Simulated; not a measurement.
**SrLi2CaP2: a trial structure relaxed**

Aim: relax a trial structure of SrLi2CaP2 and see where it ends.

Program: an electronic-structure code. Level of theory: DFT PBE, scalar-relativistic, plane waves, PAW. These are calculated values, not measurements.

## (1) The structure to begin with

It takes space group P4/mmm (No. 123, tetragonal). Conventional cell: a = 4.424 Å, b = 4.424 Å, c = 6.051 Å, α = 90.00°, β = 90.00°, γ = 90.00°. Li (site symmetry 4/mmm) is surrounded by 2 Ca at 3.03 Å and 4 Li at 3.13 Å. Li (site symmetry 4/mmm) is surrounded by 2 Sr at 3.03 Å and 4 Li at 3.13 Å. Sr (site symmetry 4/mmm) has 4 P at 2.21 Å as nearest neighbours. Ca (site symmetry 4/mmm) is surrounded by 4 P at 2.21 Å. Around P (site symmetry mmm) lie 2 Sr at 2.21 Å and 2 Ca at 2.21 Å.

As a file:

```
Li Sr Ca P
1.0
     4.42379    0.00000    0.00000
     0.00000    4.42379    0.00000
     0.00000    0.00000    6.05113
Li Sr Ca P
2 1 1 2
Direct
  0.00000 0.00000 0.50000
  0.50000 0.50000 0.50000
  0.50000 0.50000 0.00000
  0.00000 0.00000 0.00000
  0.00000 0.50000 0.00000
  0.50000 0.00000 0.00000
```

The cell is invented: random cell by space group and Wyckoff sites (P4/mmm, No. 123). The dimensions are guesses.

## (2) The guess as it stands, on a coarse mesh

Input file input.yaml:

```yaml
crystal:
  lattice:
    - [4.42378517, 0.0, 0.0]
    - [0.0, 4.42378517, 0.0]
    - [0.0, 0.0, 6.05113095]
  atoms:
    - { symbol: Li, position: [0.0, 0.0, 0.5] }
    - { symbol: Li, position: [0.5, 0.5, 0.5] }
    - { symbol: Sr, position: [0.5, 0.5, 0.0] }
    - { symbol: Ca, position: [0.0, 0.0, 0.0] }
    - { symbol: P, position: [0.0, 0.5, 0.0] }
    - { symbol: P, position: [0.5, 0.0, 0.0] }
basis:
  ecutwfc: 420
kpoints:
  mp_grid: { grid: [4, 4, 4] }
hamiltonian:
  xc: pbe
scf:
  occupations: { method: gaussian, width: 0.1 }
  lower_state_search: "off"
output:
  forces: true
  stress: true
  eigenvalues: true
```

The run is started by

```bash
dft run input.yaml --threads 1 --pin off --max-ram 2048MiB --backend cpu --events-out ev --progress --plain --runs-dir out
```

Log (excerpt; [...] marks lines left out):

```text
[...]
SCF converged after 8 iterations
Free energy (F): -7269.192182 eV
[...]
E sigma→0 (E₀):  -7269.179345 eV
Entropy (-TS):   -0.025674 eV (-4.279 meV/atom)
Fermi energy:    7.121544 eV
[...]
--- Forces (eV/Å), atoms counted from 1 ---
  atom   1  Li    -0.00000000    -0.00000000     0.00000000
  atom   2  Li     0.00000000     0.00000000     0.00000000
  atom   3  Sr     0.00000000     0.00000000     0.00000000
  atom   4  Ca    -0.00000000     0.00000000     0.00000000
  atom   5  P      0.00000000    -0.00000000     0.00000000
  atom   6  P     -0.00000000    -0.00000000     0.00000000
[...]
--- Stress (GPa, compression-positive) ---
       75.046164       0.000000       0.000000
        0.000000      75.046164       0.000000
        0.000000       0.000000       1.708282
  P = ⅓ Tr σ = 50.6002 GPa (506.002 kbar)
--- Band table (eV; the first three rows and the last of 18) ---
  k-point 0: bands = ["-40.8764", "-40.8502", "-31.3190", "-26.8262", "-13.2055", "-13.2055", "-12.6153", "-10.0311", "-10.0311", "-9.0179", "-3.3394", "-3.0264", "4.5498", "4.6836", "6.4912", "6.5338", "7.8030", "7.8030", "8.3243", "8.3243", "10.1066", "10.1066", "10.9985", "10.9985"]
[...]
```

Run time: 3.6 s. Hardware: 1 thread of Arm Neoverse V2, shared host; peak memory 0.42 GiB.

Read-out: pressure 50.6 GPa, largest force 0.00 eV/Å, gap on this mesh none (metal). A guess like this is first relaxed loosely on the coarse mesh.

## (3) A loose first relaxation

input.yaml, as its differences from that of step 2:

```diff
@@ -25 +25,6 @@
   eigenvalues: true
+relax:
+  adjacent_minimum: "off"
+  f_tol: 0.04
+  max_steps: 70
+  cell: { stress_tol: 0.4 }
```

The run is started by

```bash
dft run input.yaml --threads 1 --pin off --max-ram 2048MiB --backend cpu --events-out ev --progress --plain --runs-dir out
```

Log:

```text
Warning: RAYON_NUM_THREADS=1 ignored (pool sized by the plan → 1); use --threads N
Engine: dft, aarch64-unknown-linux-gnu
Pseudopotentials: kind: paw
Pseudopotential: Li, paw, valence charge 3, recommended cutoff 420 eV (normal), Li.paw
Pseudopotential: Sr, paw, valence charge 10, recommended cutoff 420 eV (normal), Sr.paw
Pseudopotential: Ca, paw, valence charge 10, recommended cutoff 420 eV (normal), Ca.paw
Pseudopotential: P, paw, valence charge 5, recommended cutoff 420 eV (normal), P.paw
Functional definition: PBE
  parameter kappa = 0.804
  parameter beta = 0.06672455060314922
  exchange = pbe_x(kappa = kappa, mu = beta*pi^2/3)
  correlation = pbe_c(beta = beta)
Crystal: 6 atoms, lattice volume = 118.420 Å³
Basis set: ecut = 420 eV, 2349 PW (Γ), exchange–correlation on 60×60×90 points (8 copies of the dense FFT grid, shifted against one another)
Bands: 24, of which v1, the nominal top of the filled ones, is band 18 counted from 1 (17 counted from 0)
Symmetry: 16 space group operations
Space group: P4/mmm (ITA 123), of the structure as read, at distance tolerance 4.9e-5 Å
k-points: 18 of 64
Non-local potential: Li, projectors of the file, l = 0: 3, l = 1: 2, l = 2: 1
Non-local potential: Sr, projectors of the file, l = 0: 3, l = 1: 2, l = 2: 2
Non-local potential: Ca, projectors of the file, l = 0: 3, l = 1: 2, l = 2: 2
Non-local potential: P, projectors of the file, l = 0: 2, l = 1: 2, l = 2: 2
PAW form: soft (Blöchl's): semilocal exchange-correlation on the pseudo side does not see the compensation charge
PAW one-centre angular grid: Li, 110 points (default); XC on 64 Gauss nodes
PAW one-centre angular grid: Sr, 110 points (default); XC on 64 Gauss nodes
PAW one-centre angular grid: Ca, 110 points (default); XC on 64 Gauss nodes
PAW one-centre angular grid: P, 110 points (default); XC on 64 Gauss nodes
Initial density: superposition of atomic densities (neutral atoms: chi_scale 0, normalization atom), corrected by the library's trained network
Initial wavefunctions: pseudopotential atomic-orbital guess
Functional: x = pbe(κ = 0.804, μ = 0.2195149727645171), c = pbe(β = 0.06672455060314922)
SCF iter   1: F=—  HF=-7269.211666 eV  |F-HF|=—  |Δ(HF+E_count)|=         —  Δρ=8.30e-3  dr2=9.99e-2  ethr=1.77e-3  ⟨swp⟩=10.9  Hψ=3063  notcnv=0
preconditioner: auto → Kerker (q_TF=auto, 2.237 Å⁻¹)  [metal: Δε(μ)=0.098 eV  Ē_g=5.493 eV  σ=0.100 eV  W_gap=0.45  n_scr=20 (ndim 8)  ℏωp=13.6 eV  f_vac=0.000  D(μ)=5.31/eV (n_scr^D=40)]
SCF iter   2: F=—  HF=-7269.197453 eV  |F-HF|=—  |Δ(HF+E_count)|=   1.42e-2  Δρ=4.67e-3  dr2=2.91e-2  ethr=2.78e-4  ⟨swp⟩=1.6  Hψ=623  notcnv=0  defer=4
SCF iter   3: F=—  HF=-7269.192307 eV  |F-HF|=—  |Δ(HF+E_count)|=   5.15e-3  Δρ=7.60e-4  dr2=2.21e-3  ethr=8.09e-5  ⟨swp⟩=2.1  Hψ=605  notcnv=0  defer=4
SCF iter   4: F=—  HF=-7269.192257 eV  |F-HF|=—  |Δ(HF+E_count)|=   4.97e-5  Δρ=3.36e-4  dr2=3.98e-4  ethr=6.13e-6  ⟨swp⟩=2.0  Hψ=496  notcnv=0  defer=4
SCF iter   5: F=—  HF=-7269.192232 eV  |F-HF|=—  |Δ(HF+E_count)|=   2.46e-5  Δρ=8.81e-5  dr2=1.33e-5  ethr=1.11e-6  ⟨swp⟩=1.9  Hψ=467  notcnv=0  defer=4
SCF iter   6: F=—  HF=-7269.192182 eV  |F-HF|=—  |Δ(HF+E_count)|=   5.05e-5  Δρ=2.36e-5  dr2=1.45e-6  ethr=3.70e-8  ⟨swp⟩=2.3  Hψ=663  notcnv=0  defer=5
SCF iter   7: F=—  HF=-7269.192182 eV  |F-HF|=—  |Δ(HF+E_count)|=   2.53e-8  Δρ=8.45e-6  dr2=1.64e-7  ethr=4.03e-9  ⟨swp⟩=2.1  Hψ=566  notcnv=0  defer=5
SCF iter   8: F=-7269.192182 eV  HF=-7269.192182 eV  |F-HF|=3.21e-9  |Δ(HF+E_count)|=   3.01e-8  Δρ=2.20e-6  dr2=1.21e-8  ethr=2.78e-10  ⟨swp⟩=11.2  Hψ=2236  notcnv=0
SCF 1 converged in 8 iterations: F = -7269.192182 eV  dr2 = 1.21e-8
relax step   1: F+E_penalty+E_count = -7269.19218201 eV  Δ(F+E_penalty+E_count) = +0.000e0 eV  max|allowed force component| = 1.861e-29 eV/Å  Δτ_max = 0.0000 Å  P = +50.600 GPa  Ω = 118.420 Å³  (8 SCF iters, dr2 threshold 1.00e-7 eV, accepted)
Crystal: 6 atoms, lattice volume = 130.422 Å³
Basis set: ecut = 420 eV, 2533 PW (Γ), exchange–correlation on 60×60×90 points (8 copies of the dense FFT grid, shifted against one another)
Initial density: handed on by an earlier stage of this run
Initial wavefunctions: those handed on with the density
iter 1 solved again at ethr=9.05e-4 eV; its pass at ethr=3.10e-3 eV (dr2=3.26e-1 eV) is discarded
SCF iter   1: F=—  HF=-7273.958967 eV  |F-HF|=—  |Δ(HF+E_count)|=         —  Δρ=9.32e-3  dr2=3.26e-1  ethr=9.05e-4  ⟨swp⟩=1.3  Hψ=2863  notcnv=0
preconditioner: auto → Resta (q_TF=auto, 2.201 Å⁻¹)  ε∞=7.1  [insulator: Δε(μ)=0.114 eV  Ē_g=5.267 eV  σ=0.100 eV  W_gap=0.56  n_scr=28 (ndim 8)  ℏωp=13.0 eV  f_vac=0.000  D(μ)=4.14/eV (n_scr^D=28)  ε∞_Penn≈7.1]
SCF iter   2: F=—  HF=-7273.895739 eV  |F-HF|=—  |Δ(HF+E_count)|=   6.32e-2  Δρ=4.50e-3  dr2=3.66e-2  ethr=9.05e-4  ⟨swp⟩=2.4  Hψ=590  notcnv=0  defer=1
preconditioner: auto → Kerker (q_TF=auto, 2.201 Å⁻¹)  [metal: Δε(μ)=0.100 eV  Ē_g=5.363 eV  σ=0.100 eV  W_gap=0.44  n_scr=28 (ndim 8)  ℏωp=13.0 eV  f_vac=0.000  D(μ)=2.24/eV (n_scr^D=14)]
SCF iter   3: F=—  HF=-7273.885665 eV  |F-HF|=—  |Δ(HF+E_count)|=   1.01e-2  Δρ=1.64e-3  dr2=3.91e-3  ethr=1.02e-4  ⟨swp⟩=2.3  Hψ=602  notcnv=0  defer=1
SCF iter   4: F=—  HF=-7273.885098 eV  |F-HF|=—  |Δ(HF+E_count)|=   5.68e-4  Δρ=3.80e-4  dr2=3.92e-4  ethr=1.09e-5  ⟨swp⟩=2.2  Hψ=644  notcnv=0  defer=2
SCF iter   5: F=—  HF=-7273.885104 eV  |F-HF|=—  |Δ(HF+E_count)|=   6.64e-6  Δρ=1.13e-4  dr2=4.93e-5  ethr=1.09e-6  ⟨swp⟩=2.4  Hψ=655  notcnv=0  defer=2
SCF iter   6: F=—  HF=-7273.885096 eV  |F-HF|=—  |Δ(HF+E_count)|=   7.96e-6  Δρ=4.24e-5  dr2=6.54e-6  ethr=1.37e-7  ⟨swp⟩=2.0  Hψ=563  notcnv=0  defer=2
SCF iter   7: F=-7273.885095 eV  HF=-7273.885095 eV  |F-HF|=9.52e-8  |Δ(HF+E_count)|=   1.67e-6  Δρ=1.07e-5  dr2=2.67e-7  ethr=1.67e-9  ⟨swp⟩=7.9  Hψ=2452  notcnv=0
SCF 2 converged in 7 iterations: F = -7273.885095 eV  dr2 = 2.67e-7
relax step   2: F+E_penalty+E_count = -7273.88509458 eV  Δ(F+E_penalty+E_count) = -4.693e0 eV  max|allowed force component| = 3.734e-29 eV/Å  Δτ_max = 0.0000 Å  P = +36.056 GPa  Ω = 130.422 Å³  energy of the carried Pulay correction = -1.498e-3 eV  (7 SCF iters, dr2 threshold 6.00e-7 eV, accepted)
Crystal: 6 atoms, lattice volume = 143.121 Å³
Basis set: ecut = 420 eV, 2777 PW (Γ), exchange–correlation on 60×60×90 points (8 copies of the dense FFT grid, shifted against one another)
iter 1 solved again at ethr=9.39e-4 eV; its pass at ethr=3.10e-3 eV (dr2=3.38e-1 eV) is discarded
SCF iter   1: F=—  HF=-7277.369175 eV  |F-HF|=—  |Δ(HF+E_count)|=         —  Δρ=8.27e-3  dr2=3.38e-1  ethr=9.39e-4  ⟨swp⟩=1.1  Hψ=2882  notcnv=0
preconditioner: auto → Resta (q_TF=auto, 2.168 Å⁻¹)  ε∞=6.9  [insulator: Δε(μ)=0.155 eV  Ē_g=5.129 eV  σ=0.100 eV  W_gap=0.65  n_scr=28 (ndim 8)  ℏωp=12.4 eV  f_vac=0.000  D(μ)=4.39/eV (n_scr^D=28)  ε∞_Penn≈6.9]
SCF iter   2: F=—  HF=-7277.302203 eV  |F-HF|=—  |Δ(HF+E_count)|=   6.70e-2  Δρ=3.25e-3  dr2=3.20e-2  ethr=9.39e-4  ⟨swp⟩=2.1  Hψ=600  notcnv=0  defer=2
preconditioner: auto → Kerker (q_TF=auto, 2.168 Å⁻¹)  [metal: Δε(μ)=0.068 eV  Ē_g=5.248 eV  σ=0.100 eV  W_gap=0.36  n_scr=28 (ndim 8)  ℏωp=12.4 eV  f_vac=0.000  D(μ)=3.86/eV (n_scr^D=28)]
SCF iter   3: F=—  HF=-7277.295058 eV  |F-HF|=—  |Δ(HF+E_count)|=   7.15e-3  Δρ=1.17e-3  dr2=2.49e-3  ethr=8.90e-5  ⟨swp⟩=1.9  Hψ=530  notcnv=0  defer=2
SCF iter   4: F=—  HF=-7277.294744 eV  |F-HF|=—  |Δ(HF+E_count)|=   3.14e-4  Δρ=2.86e-4  dr2=2.11e-4  ethr=6.91e-6  ⟨swp⟩=2.6  Hψ=680  notcnv=0  defer=2
SCF iter   5: F=—  HF=-7277.295025 eV  |F-HF|=—  |Δ(HF+E_count)|=   2.81e-4  Δρ=8.87e-5  dr2=3.93e-5  ethr=5.85e-7  ⟨swp⟩=2.6  Hψ=668  notcnv=0  defer=2
SCF iter   6: F=—  HF=-7277.295025 eV  |F-HF|=—  |Δ(HF+E_count)|=   2.02e-7  Δρ=2.91e-5  dr2=3.49e-6  ethr=1.09e-7  ⟨swp⟩=2.0  Hψ=486  notcnv=0  defer=2
SCF iter   7: F=-7277.295024 eV  HF=-7277.295024 eV  |F-HF|=4.37e-8  |Δ(HF+E_count)|=   2.31e-7  Δρ=6.55e-6  dr2=1.03e-7  ethr=1.67e-9  ⟨swp⟩=9.8  Hψ=2334  notcnv=0
SCF 3 converged in 7 iterations: F = -7277.295024 eV  dr2 = 1.03e-7
relax step   3: F+E_penalty+E_count = -7277.29502428 eV  Δ(F+E_penalty+E_count) = -3.410e0 eV  max|allowed force component| = 4.810e-29 eV/Å  Δτ_max = 0.0000 Å  P = +24.094 GPa  Ω = 143.121 Å³  energy of the carried Pulay correction = -2.948e-3 eV  (7 SCF iters, dr2 threshold 6.00e-7 eV, accepted)
[... from here on, the SCF cycles and remarks between the steps are left out ...]
relax step   4: F+E_penalty+E_count = -7279.55001945 eV  Δ(F+E_penalty+E_count) = -2.255e0 eV  max|allowed force component| = 7.823e-30 eV/Å  Δτ_max = 0.0000 Å  P = +14.435 GPa  Ω = 156.778 Å³  energy of the carried Pulay correction = -4.365e-3 eV  (6 SCF iters, dr2 threshold 6.00e-7 eV, accepted)
relax step   5: F+E_penalty+E_count = -7280.87755181 eV  Δ(F+E_penalty+E_count) = -1.328e0 eV  max|allowed force component| = 7.211e-29 eV/Å  Δτ_max = 0.0000 Å  P = +7.856 GPa  Ω = 172.122 Å³  energy of the carried Pulay correction = -5.776e-3 eV  (7 SCF iters, dr2 threshold 6.00e-7 eV, accepted)
relax step   6: F+E_penalty+E_count = -7281.54457285 eV  Δ(F+E_penalty+E_count) = -6.670e-1 eV  max|allowed force component| = 5.958e-31 eV/Å  Δτ_max = 0.0000 Å  P = +2.696 GPa  Ω = 188.379 Å³  energy of the carried Pulay correction = -7.158e-3 eV  (7 SCF iters, dr2 threshold 6.00e-7 eV, accepted)
relax step   7: F+E_penalty+E_count = -7281.65886070 eV  Δ(F+E_penalty+E_count) = -1.143e-1 eV  max|allowed force component| = 3.127e-30 eV/Å  Δτ_max = 0.0000 Å  P = +0.471 GPa  Ω = 200.397 Å³  energy of the carried Pulay correction = -8.004e-3 eV  (7 SCF iters, dr2 threshold 6.00e-7 eV, accepted)
relax step   8: F+E_penalty+E_count = -7281.66356162 eV  Δ(F+E_penalty+E_count) = -4.701e-3 eV  max|allowed force component| = 1.401e-29 eV/Å  Δτ_max = 0.0000 Å  P = +0.027 GPa  Ω = 203.853 Å³  energy of the carried Pulay correction = -8.215e-3 eV  (6 SCF iters, dr2 threshold 6.00e-7 eV, accepted)
relax step   9: F+E_penalty+E_count = -7281.88030551 eV  Δ(F+E_penalty+E_count) = -2.167e-1 eV  max|allowed force component| = 3.636e-30 eV/Å  Δτ_max = 0.0000 Å  P = +1.125 GPa  Ω = 203.853 Å³  stress off target by 1.47e0 GPa  SCF on the basis re-selected at this cell (its energy is not comparable with the rows above)  (7 SCF iters)
relax step  10: F+E_penalty+E_count = -7281.91085319 eV  Δ(F+E_penalty+E_count) = -3.055e-2 eV  max|allowed force component| = 3.386e-30 eV/Å  Δτ_max = 0.0000 Å  P = +0.206 GPa  Ω = 211.494 Å³  energy of the carried Pulay correction = -3.045e-4 eV  (6 SCF iters, dr2 threshold 6.00e-7 eV, accepted)
iter 1 solved again at ethr=5.67e-7 eV; its pass at ethr=3.10e-3 eV (dr2=2.04e-4 eV) is discarded
SCF iter   1: F=—  HF=-7281.911167 eV  |F-HF|=—  |Δ(HF+E_count)|=         —  Δρ=4.48e-5  dr2=4.50e-7  ethr=5.67e-7  ⟨swp⟩=4.2  Hψ=4257  notcnv=0
preconditioner: auto → Kerker (q_TF=auto, 2.031 Å⁻¹)  [metal: Δε(μ)=0.020 eV  Ē_g=4.660 eV  σ=0.100 eV  W_gap=0.11  n_scr=28 (ndim 8)  ℏωp=10.2 eV  f_vac=0.000  D(μ)=5.71/eV (n_scr^D=32)]
SCF iter   2: F=—  HF=-7281.911130 eV  |F-HF|=—  |Δ(HF+E_count)|=   3.66e-5  Δρ=2.30e-5  dr2=2.11e-7  ethr=1.25e-9  ⟨swp⟩=2.9  Hψ=843  notcnv=0
SCF iter   3: F=—  HF=-7281.911150 eV  |F-HF|=—  |Δ(HF+E_count)|=   1.97e-5  Δρ=3.12e-6  dr2=3.36e-8  ethr=5.86e-10  ⟨swp⟩=2.0  Hψ=749  notcnv=0
SCF iter   4: F=—  HF=-7281.911150 eV  |F-HF|=—  |Δ(HF+E_count)|=   1.29e-7  Δρ=1.34e-6  dr2=7.72e-9  ethr=9.33e-11  ⟨swp⟩=2.0  Hψ=493  notcnv=0
iter 5 did not close the SCF: its close was put off for the readings that it lacked (scf_convergence_deferred on its scf_iter line)
SCF iter   5: F=-7281.911150 eV  HF=-7281.911150 eV  |F-HF|=1.82e-10  |Δ(HF+E_count)|=   3.33e-8  Δρ=3.72e-7  dr2=1.32e-9  ethr=2.14e-11  ⟨swp⟩=2.0  Hψ=476  notcnv=0
SCF iter   6: F=-7281.911150 eV  HF=-7281.911150 eV  |F-HF|=3.73e-11  |Δ(HF+E_count)|=  6.96e-10  Δρ=1.51e-7  dr2=9.31e-11  ethr=3.67e-12  ⟨swp⟩=6.1  Hψ=2022  notcnv=0
SCF 11 converged in 6 iterations: F = -7281.911150 eV  dr2 = 9.31e-11
relax step  11: F+E_penalty+E_count = -7281.91115022 eV  Δ(F+E_penalty+E_count) = -2.970e-4 eV  max|allowed force component| = 2.788e-30 eV/Å  Δτ_max = 0.0000 Å  P = +0.205 GPa  Ω = 211.494 Å³  stress off target by 2.08e-1 GPa  SCF on the basis re-selected at this cell (its energy is not comparable with the rows above)  (6 SCF iters)
basis re-selected at this cell: Δ(F+E_penalty+E_count) = -2.970e-4 eV, ΔP = -0.000 GPa vs the last step (what re-selecting the basis moved, of the pressure what is left beyond the Pulay correction that the steps carried, after the strain that the cell walked since its last selection, with what the two solves' SCF thresholds leave and, on support functions, any second-order correction that the steps lacked; it is no measure of the basis error at this ecutwfc). This SCF's stress stands 2.08e-1 GPa from its target on what of the cell is left free (relax.cell.stress_tol is 4.00e-1 GPa) and its largest allowed force component is 2.79e-30 eV/Å (relax.f_tol is 4.00e-2 eV/Å): within both
SCF converged after 6 iterations
Free energy (F): -7281.911150 eV
Harris-Foulkes:  -7281.911150 eV  (|F-HF|=3.73e-11)
Internal energy: -7281.882628 eV  (E = F + TS)
E sigma→0 (E₀):  -7281.896889 eV
Entropy (-TS):   -0.028522 eV (-4.754 meV/atom)
Fermi energy:    2.708551 eV
--- Per-component energies (eV) ---
  E_band       = -523.399912
  E_kinetic    = 701.707293
  E_local      = -2665.390066  (includes V_loc(G=0)·N_el)
  E_nonlocal   = 267.219951
  E_hartree    = 897.839995
  E_xc         = -450.963089
  E_vxc        = -477.055118  (∫ρ·V_xc dr)
  E_paw        = -4733.637240  (= ΣΔE_a)
  E_vpaw       = -145.562222  (= ΣTr[D̂ρ^β])
  E_aug_tail   = 0.000028  (compensation charges beyond the density's cutoff)
  E_ewald      = -1298.659500
  E_smearing   = -0.028522  (= −TS)
  E_closure    = 0.000000  (closes the sum)
  Σ components = -7281.911150   (vs F -7281.911150, Δ=0.00e0)
--- Forces (eV/Å), atoms counted from 1 ---
  atom   1  Li    -0.00000000    -0.00000000     0.00000000
  atom   2  Li     0.00000000     0.00000000     0.00000000
  atom   3  Sr    -0.00000000     0.00000000     0.00000000
  atom   4  Ca     0.00000000     0.00000000     0.00000000
  atom   5  P     -0.00000000     0.00000000     0.00000000
  atom   6  P      0.00000000     0.00000000     0.00000000
  max |Σ_I F_I| component: 3.92e-30 eV/Å
--- Stress (GPa, compression-positive) ---
        0.208042       0.000000       0.000000
        0.000000       0.208042       0.000000
        0.000000       0.000000       0.199989
  P = ⅓ Tr σ = 0.2054 GPa (2.054 kbar)
--- Band table (eV; the first three rows and the last of 18) ---
  k-point 0: bands = ["-46.3636", "-46.3255", "-37.6590", "-31.6312", "-18.9327", "-18.5980", "-18.5980", "-13.9958", "-13.6911", "-13.6911", "-6.2295", "-5.6644", "1.3343", "1.3924", "1.5776", "1.5776", "2.7217", "3.2756", "3.2756", "4.2943", "4.6507", "5.1292", "5.1292", "5.2015"]
  k-point 1: bands = ["-46.3636", "-46.3255", "-37.6590", "-31.6313", "-18.9326", "-18.5980", "-18.5980", "-13.9954", "-13.6910", "-13.6910", "-6.2237", "-5.6624", "0.6715", "1.6222", "1.6222", "2.3795", "2.6258", "3.2867", "3.2867", "4.2133", "4.2133", "4.4319", "4.6673", "5.1456"]
  k-point 2: bands = ["-46.3636", "-46.3255", "-37.6590", "-31.6313", "-18.9325", "-18.5980", "-18.5980", "-13.9950", "-13.6910", "-13.6910", "-6.2179", "-5.6603", "0.4252", "1.6720", "1.6720", "2.5379", "3.2995", "3.2995", "3.3330", "3.8489", "3.8489", "4.0453", "4.6538", "4.6842"]
  k-point 17: bands = ["-46.3636", "-46.3255", "-37.6589", "-31.6307", "-18.9322", "-18.6041", "-18.6041", "-13.9932", "-13.7328", "-13.7328", "-5.3604", "-5.3604", "0.0212", "0.3100", "1.1843", "1.1843", "1.8785", "2.1420", "3.1347", "3.3479", "4.3685", "4.4347", "5.0298", "5.0298"]
--- Relaxed structure (9 steps of the walk, 9 accepted, 2 SCFs on fresh bases) ---
  F+E_penalty+E_count = -7281.91115022 eV   max|allowed force component| = 2.788e-30 eV/Å   (the final SCF, on the basis selected at the relaxed cell)
  cell:  # Å, volume = 211.4942 Å³
    - [5.708983649660072, 1.1450828585583736e-32, 0.0]
    - [5.8989116956037436e-33, 5.708983649660072, 0.0]
    - [0.0, 0.0, 6.489046024642027]
  atoms:
    - { symbol: Li, position: [2.415628882719971e-36, -2.2427439024116378e-36, 0.5] }
    - { symbol: Li, position: [0.5, 0.5, 0.5] }
    - { symbol: Sr, position: [0.5, 0.5, 0.0] }
    - { symbol: Ca, position: [-1.887729051717642e-36, -1.524299690294583e-36, 0.0] }
    - { symbol: P, position: [2.955043307351624e-36, 0.5, 0.0] }
    - { symbol: P, position: [0.5, 3.6695570572203765e-36, 0.0] }
```

It took 49 s on 1 thread of Arm Neoverse V2, shared host; peak memory 0.51 GiB.

The steps of the relaxation:

```csv
step,energy from step 1 (eV/cell),largest force component (eV/Å),pressure (GPa),volume (Å³)
1,0.0000,0.0000,50.60,118.42
2,-4.6929,0.0000,36.06,130.42
3,-8.1028,0.0000,24.09,143.12
4,-10.3578,0.0000,14.44,156.78
5,-11.6854,0.0000,7.86,172.12
6,-12.3524,0.0000,2.70,188.38
7,-12.4667,0.0000,0.47,200.40
8,-12.4714,0.0000,0.03,203.85
9,-12.6881,0.0000,1.12,203.85
10,-12.7187,0.0000,0.21,211.49
11,-12.7190,0.0000,0.21,211.49
```

Step 1 is the start. Steps 9, 11 each repeat the geometry before them on a plane-wave basis chosen anew, so the energy can jump there without any move.

|  | before | after | change |
| --- | --- | --- | --- |
| a (Å) | 4.424 | 5.709 | +29.1 % |
| b (Å) | 4.424 | 5.709 | +29.1 % |
| c (Å) | 6.051 | 6.489 | +7.2 % |
| volume (Å³/atom) | 19.74 | 35.25 | +78.6 % |
| shortest distance (Å) | 2.212 | 2.854 | +29.1 % |
| space group (0.01 Å) | P4/mmm | P4/mmm | same |

The run keeps the 16 symmetry operations of the start, so it could not have lowered the symmetry.

(Continued in part 2 of 2.)
